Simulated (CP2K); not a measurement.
# SiNH4ClO (SMILES N[SiH](O)Cl) at GFN2-xTB, part 2 of 2

CP2K 2026.2. The steps go on from the part before.

**3. The doublet cation**

Input file molecule.xyz:

```xyz
8

N     -0.749800     0.885600    -0.289000
Si     0.524400    -0.226200    -0.115300
O      0.551300    -0.861300     1.386900
Cl     0.173100    -1.641600    -1.566900
H     -1.217200     0.998000    -1.172700
H     -0.806900     1.712400     0.283000
H      1.896700     0.277200    -0.308600
H     -0.279500    -1.201200     1.726700
```

Input file run.inp:

```
&GLOBAL
  PROJECT_NAME run
  RUN_TYPE ENERGY
  PRINT_LEVEL MEDIUM
&END GLOBAL

&FORCE_EVAL
  METHOD QUICKSTEP
  &DFT
    CHARGE 1
    MULTIPLICITY 2
    LSD T
    &QS
      METHOD XTB
      EPS_DEFAULT 1.0E-10
      &XTB
        GFN_TYPE TBLITE
        &TBLITE
          METHOD GFN2
        &END TBLITE
        CHECK_ATOMIC_CHARGES F
      &END XTB
    &END QS
    &POISSON
      PERIODIC NONE
      POISSON_SOLVER ANALYTIC
    &END POISSON
    &SCF
      SCF_GUESS ATOMIC
      EPS_SCF 1.0E-06
      MAX_SCF 150
      ADDED_MOS 4
      &DIAGONALIZATION
        ALGORITHM STANDARD
      &END DIAGONALIZATION
      &MIXING
        METHOD DIRECT_P_MIXING
        ALPHA 0.4
      &END MIXING
      &SMEAR ON
        METHOD FERMI_DIRAC
        ELECTRONIC_TEMPERATURE [K] 300
        FIXED_MAGNETIC_MOMENT 1.0
      &END SMEAR
    &END SCF
    &PRINT
      &MOMENTS
        PERIODIC F
        REFERENCE COM
        MAX_MOMENT 1
      &END MOMENTS
      &MO ON
        ENERGIES T
        OCCUPATION_NUMBERS T
        NDIGITS 6
        &EACH
          QS_SCF 0
        &END EACH
        ADD_LAST NUMERIC
      &END MO
      &HIRSHFELD OFF
      &END HIRSHFELD
    &END PRINT
  &END DFT
  &SUBSYS
    &CELL
      ABC [angstrom] 13.1 13.4 13.3
      PERIODIC NONE
    &END CELL
    &TOPOLOGY
      COORD_FILE_NAME molecule.xyz
      COORD_FILE_FORMAT XYZ
      &CENTER_COORDINATES
      &END CENTER_COORDINATES
    &END TOPOLOGY
  &END SUBSYS
&END FORCE_EVAL
```

On the command line:

```sh
$ OMP_NUM_THREADS=1 cp2k.psmp run.inp > run.out
```

Log:

```text
CP2K| version string:                                       CP2K version 2026.2
 CP2K| Input file name                                                   run.inp

 GLOBAL| Basis set file name                                           BASIS_SET
 GLOBAL| Potential file name                                           POTENTIAL
 GLOBAL| Coordinate file name                                       molecule.xyz
 GLOBAL| Method name                                                        CP2K
 GLOBAL| Project name                                                        run
 GLOBAL| Run type                                                         ENERGY
 GLOBAL| FFT library                                                       FFTW3
 GLOBAL| Diagonalization library                                       ScaLAPACK
 GLOBAL| Global print level                                               MEDIUM
 GLOBAL| Total number of message passing processes                             1
 GLOBAL| Number of threads for this process                                    1
 GLOBAL| CPU model name                                                  UNKNOWN

 CELL| Volume [angstrom^3]:                                          2334.682000
 CELL| Vector a [angstrom]:      13.100     0.000     0.000   |a| =    13.100000
 CELL| Vector b [angstrom]:       0.000    13.400     0.000   |b| =    13.400000
 CELL| Vector c [angstrom]:       0.000     0.000    13.300   |c| =    13.300000
 CELL| Angle (b,c), alpha [degree]:                                    90.000000
 CELL| Angle (a,c), beta  [degree]:                                    90.000000
 CELL| Angle (a,b), gamma [degree]:                                    90.000000
 CELL| Numerically orthorhombic:                                             YES
 CELL| Periodicity                                                          NONE

 GENERATE|  Preliminary Number of Bonds generated:                             0
 GENERATE|  Achieved consistency in connectivity generation.

                  #####   #####        #     #   #     #       #
                 #     # #     #      #    ##### #     #   # #####  ####
                 #     # #           #       #   ###   #       #   #    #
                 #     #  #####     #        #   #  #  #   #   #   ######
                 #   # #       #   #         #   #   # #   #   #   #
                 #    #  #     #  #          #   #  #  # # #   #    #   #
                  #### #  #####  #           #   ###   ##  #   #     ###

                                   GFN2-xTB
                                 Version 0.0

 xTB| Parameter file                                             xTB1_parameters
 xTB| Basis expansion STO-NG                                                   6
 xTB| Basis expansion STO-NG for Hydrogen                                      4
 xTB| Repulsive pair potential accuracy                               0.1000E-09
 xTB| Repulsive enhancement factor                                      0.000000
 xTB| Halogen interaction potential                                            T
 xTB| Halogen interaction potential cutoff radius                         20.000
 xTB| Nonbonded interactions                                                   F
 xTB| vdW potential type:                                              DFTD3(BJ)
 xTB| D3 Dispersion: Parameter                                         dftd3.dat
 xTB| Huckel constants ks kp kd                        1.850     2.250     2.000
 xTB| Huckel constants ksp k2sh                                  2.080     2.850
 xTB| Mataga-Nishimoto exponent                                            2.000
 xTB| Repulsion potential exponent                                         1.500
 xTB| Coordination number scaling kcn(s) kcn(p) kc     0.006    -0.003    -0.005
 xTB| Electronegativity scaling                                           -0.007
 xTB| Halogen potential scaling kxr kx2                          1.300     0.440
 xTB| SCC mixer:                                                       AUTO
 xTB| tblite accuracy:                                                 1.000E+00
 xTB| tblite SCC mixer damping:                                            0.400
 xTB| tblite SCC mixer iterations:                                           250
 xTB| tblite SCC mixer memory:                                               250
 xTB| tblite SCC mixer solver:                                         GVD
 xTB| tblite SCC mixer omega0:                                         1.000E-02
 xTB| tblite SCC mixer min weight:                                     1.000E+00
 xTB| tblite SCC mixer max weight:                                     1.000E+05
 xTB| tblite SCC mixer weight factor:                                  1.000E-02

 ATOMIC KIND INFORMATION

  1. Atomic kind: N                                     Number of atoms:       1

     Orbital Basis Set                                                 N _STO-4G

       Number of orbital shell sets:                                           2
       Number of orbital shells:                                               2
       Number of primitive Cartesian functions:                                8
       Number of Cartesian basis functions:                                    4
       Number of spherical basis functions:                                    4
       Norm type:                                                              3

     AE Potential information for                                       Nitrogen
       Gaussian exponent of the core charge distribution:               3.555556
       Electronic configuration (s p d ...):                       2   3   0   0

[... 140 lines left out ...]
  Step     Update method      Time    Convergence         Total energy    Change
[... 41 lines left out ...]
  *** SCF run converged in    39 steps ***

  Core Hamiltonian energy:                                    -15.11672857353443
  Repulsive potential energy:                                   0.10092770523004
  Electrostatic energy:                                         0.12537976212554
  Self-consistent dispersion energy:                           -0.00380517289754
  Non-self consistent dispersion energy:                        0.00000293479974
  Correction for halogen bonding:                               0.00000000000000
  Electronic entropic energy:                                  -0.00033382182672
  Fermi energy:                                                -0.51799003840674

  Total energy:                                               -14.89931107899109
  Total energy (extrapolated to T->0):                        -14.89914416807773

 MULLIKEN POPULATION ANALYSIS

 # Atom  Element  Kind  Atomic population (alpha,beta)   Net charge  Spin moment
      1   N          1           2.819734     2.452661    -0.272395     0.367072
      2   Si         2           1.739571     1.685387     0.575042     0.054184
      3   O          3           3.201008     3.172643    -0.373652     0.028365
[... 4 lines of this table left out ...]
      8   H          5           0.312647     0.311222     0.376131     0.001425
 # Total charge and spin        13.000000    12.000000     1.000000

 TB_DIPOLE| Dipole type                                             non-periodic
 TB_DIPOLE| Ref. Point [Bohr]      12.09924289      11.35232592      11.63879042
 TB_DIPOLE| Moment [a.u.]          -0.37010235       1.52385857       0.41814444
 TB_DIPOLE| Moment [Debye]         -0.94070626       3.87326178       1.06281705
 TB_DIPOLE| Derivative [a.u.]       0.00000000       0.00000000       0.00000000

 MO| ALPHA EIGENVALUES AND OCCUPATION NUMBERS
 MO|
 MO|  Index      Eigenvalue [a.u.]        Eigenvalue [eV]             Occupation
 MO|      1              -1.252653             -34.086428               1.000000
 MO|      2              -0.987891             -26.881868               1.000000
 MO|      3              -0.859457             -23.387026               1.000000
[... 26 lines of this table left out ...]
 MO|     30               0.543591              14.791859               0.000000
 MO| Sum:                                                              13.000000
 MO| E(Fermi):           -0.405298 a.u.        -11.028725 eV
 MO| Band gap:            0.270968 a.u.          7.373418 eV

 MO| BETA EIGENVALUES AND OCCUPATION NUMBERS
 MO|
 MO|  Index      Eigenvalue [a.u.]        Eigenvalue [eV]             Occupation
 MO|      1              -1.240261             -33.749222               1.000000
 MO|      2              -0.983272             -26.756191               1.000000
 MO|      3              -0.855014             -23.266119               1.000000
[... 12 lines of this table left out ...]
 MO|     16              -0.329280              -8.960174               0.000000
 MO| Sum:                                                              12.000000
 MO| E(Fermi):           -0.630682 a.u.        -17.161726 eV

 ENERGY| Total FORCE_EVAL ( QS ) energy [hartree]            -14.899311078991090

 MEMORY| Estimated peak process memory [MiB]                                 140

 -------------------------------------------------------------------------------
 ----                             MULTIGRID INFO                            ----
 -------------------------------------------------------------------------------
 total grid count     :          1722              cutoff [a.u.]            1.00

 -------------------------------------------------------------------------------
 -                                                                             -
 -                                T I M I N G                                  -
 -                                                                             -
 -------------------------------------------------------------------------------
 SUBROUTINE                       CALLS  ASD         SELF TIME        TOTAL TIME
                                MAXIMUM       AVERAGE  MAXIMUM  AVERAGE  MAXIMUM
 CP2K                                 1  1.0    0.002    0.002    0.104    0.104
 qs_energies                          1  2.0    0.000    0.000    0.097    0.097
 scf_env_do_scf                       1  3.0    0.000    0.000    0.094    0.094
 scf_env_do_scf_inner_loop           39  4.0    0.009    0.009    0.094    0.094
 qs_scf_new_mos                      39  5.0    0.000    0.000    0.067    0.067
 calculate_dm_sparse                 80  6.0    0.000    0.000    0.035    0.035
 cp_dbcsr_plus_fm_fm_t               80  7.0    0.000    0.000    0.035    0.035
 dbcsr_multiply_generic              80  8.0    0.002    0.002    0.026    0.026
 make_m2s                           160  9.0    0.001    0.001    0.014    0.014
 copy_dbcsr_to_fm                   156  6.5    0.001    0.001    0.013    0.013
 qs_ks_update_qs_env                 39  5.0    0.000    0.000    0.013    0.013
 qs_diis_b_step                      38  6.0    0.000    0.000    0.012    0.012
 rebuild_ks_matrix                   39  6.0    0.000    0.000    0.012    0.012
 build_tblite_ks_matrix              39  7.0    0.010    0.010    0.012    0.012
 dbcsr_complete_redistribute        315  8.2    0.006    0.006    0.011    0.011
 -------------------------------------------------------------------------------

 -------------------------------------------------------------------------------
```

It took 0.3 s on 1 thread of Arm Neoverse V2, shared host.

**4. Results**

What follows sums up all 2 parts.

Level: GFN2-xTB.

| quantity | value |
| --- | --- |
| singlet SiNH4ClO: total energy | -15.41708 Eh |
| singlet SiNH4ClO: dipole moment (from atomic charges alone) | 2.99 D |
| singlet SiNH4ClO: HOMO energy | -11.02 eV |
| singlet SiNH4ClO: LUMO energy | -4.16 eV |
| singlet SiNH4ClO: HOMO–LUMO gap | 6.86 eV |
| singlet SiNH4ClO: dispersion energy | -11.94 kJ/mol |
| doublet cation: total energy | -14.89931 Eh |
| doublet cation: HOMO energy (highest over α and β) | -17.24 eV |
| doublet cation: LUMO energy (lowest over α and β) | -17.08 eV |
| doublet cation: dispersion energy | -9.98 kJ/mol |
| vertical ionisation energy (to the doublet cation) | 14.089 eV |

In words: The vertical ionisation energy comes to 14.09 eV (1359 kJ/mol). xTB total energies overstate such differences by several eV unless an empirical shift is taken off; none is applied here. The dipole (singlet SiNH4ClO) comes from point charges on the atoms alone, without atomic dipoles, so it is partial.
